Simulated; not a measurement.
# Yb(OMe)3 (C3H9O3Yb): geometry, orbitals and charge

What does Yb(OMe)3 (C3H9O3Yb) look like as a doublet, and where do its frontier electrons sit?

Method: UKS PBE0-D4/def2-TZVP; program: unnamed code, Gaussian basis.

The runs, in order: relaxation at PBE-D4/def2-SVP; a search for the lowest solution at PBE-D4/def2-SVP; a single point at PBE0-D4/def2-TZVP.

**1. Where the work starts**

16 atoms, charge 0, spin multiplicity 2.

Atoms are counted from 1 here; the program's logs count them from 0.

Angles: O2–Yb1–C3 28.3°, O2–Yb1–O7 110.3°, O2–Yb1–C8 130.7°, O2–Yb1–O12 110.6°, O2–Yb1–C13 86.5°, C3–Yb1–O7 82.8°, C3–Yb1–C8 102.5°, C3–Yb1–O12 114.9°, C3–Yb1–C13 85.6°, O7–Yb1–C8 25.0°, O7–Yb1–O12 107.4°, O7–Yb1–C13 101.8°, C8–Yb1–O12 85.1°, C8–Yb1–C13 88.0°, O12–Yb1–C13 29.5°, Yb1–O2–C3 110.9°, Yb1–C3–O2 40.8°, Yb1–C3–H4 95.4° and more.

Yb takes a core potential in the def2 sets. No spin-orbit coupling is included.

The start is a GFN2-xTB geometry.

**2. Optimising with PBE-D4/def2-SVP**

Contents of in.yaml:

```yaml
crystal:
  periodic: [false, false, false]
  atoms:
    - {symbol: Yb, position_ang: [0.525280, -0.586020, -1.186470]}
    - {symbol: O, position_ang: [2.003280, -0.942410, 0.005470]}
    - {symbol: C, position_ang: [2.206680, 0.128290, 0.882730]}
    - {symbol: H, position_ang: [2.647680, 0.997750, 0.362740]}
    - {symbol: H, position_ang: [2.899520, -0.185130, 1.675860]}
    - {symbol: H, position_ang: [1.251330, 0.436710, 1.365370]}
    - {symbol: O, position_ang: [0.049650, 1.281840, -1.124510]}
    - {symbol: C, position_ang: [-1.284170, 1.662200, -1.324640]}
    - {symbol: H, position_ang: [-1.502950, 1.802730, -2.395770]}
    - {symbol: H, position_ang: [-1.466700, 2.619200, -0.815760]}
    - {symbol: H, position_ang: [-1.978280, 0.908990, -0.903870]}
    - {symbol: O, position_ang: [-1.031140, -1.596320, -0.657600]}
    - {symbol: C, position_ang: [-1.063650, -1.625520, 0.739860]}
    - {symbol: H, position_ang: [-0.240330, -2.245920, 1.144570]}
    - {symbol: H, position_ang: [-2.016510, -2.062900, 1.069710]}
    - {symbol: H, position_ang: [-0.999700, -0.593500, 1.162310]}
basis:
  gaussian: {orbitals: def2-SVP}
magnetization: {spin_polarized: true, initial_magnetization: 1}
hamiltonian: {xc: pbe, dispersion: d4}
scf: {lower_state_search: "off"}
output: {orbitals: {seedname: orbitals}}
relax: {f_tol: 0.03, max_steps: 70}
```

Run with:

```console
$ dft run in.yaml --threads 4 --pin off --events-out ev --progress --plain --max-ram 6963MiB
```

The runs that follow: Searching for the lowest solution, PBE-D4/def2-SVP; Single point, PBE0-D4/def2-TZVP.

Before running them: what should the planned runs give, taken together? Wanted: point group; near neighbours of the metal; HOMO, LUMO at PBE0-D4/def2-TZVP; ⟨S²⟩; charge on the metal; spin on the metal; dipole at PBE-D4/def2-SVP.

**Answer**, as computed:

```
                                         quantity                     value
                                      point group                        C1
                     near neighbours of the metal  O 2.03, O 2.03, O 2.03 Å
HOMO, LUMO at PBE0-D4/def2-TZVP (over both spins)           -7.09, -2.92 eV
                                             ⟨S²⟩                     0.751
charge on the metal (Mulliken, PBE0-D4/def2-TZVP)                   +1.50 e
                     spin on the metal (Mulliken)                      0.95
                        dipole at PBE-D4/def2-SVP                    0.03 D
```

**Reading.** The molecule keeps its bonding pattern by the stored test; the atoms moved 1.47 Å (rms), and the angle Yb1–O12–C13 went from 108° to 180°. Of 1 unpaired electron, 0.95 sit on the metal by Mulliken's count. No usable vibrations, so a minimum isn't proven. Whether this spin is the lowest isn't tested here. The point group is read from a loosely relaxed geometry; soft torsions can leave it below the true symmetry.

Run times: 3 of the runs behind this (inputs of 16 atoms) took 32 s to 2.6 min of wall time each, on 4 threads of Arm Neoverse V1. Among them: PBE-D4/def2-SVP relaxation, 2.4 min; PBE0-D4/def2-TZVP single point, 2.6 min. This isn't a like-for-like benchmark. The hosts were shared, so the times are rough. The program was a development build.
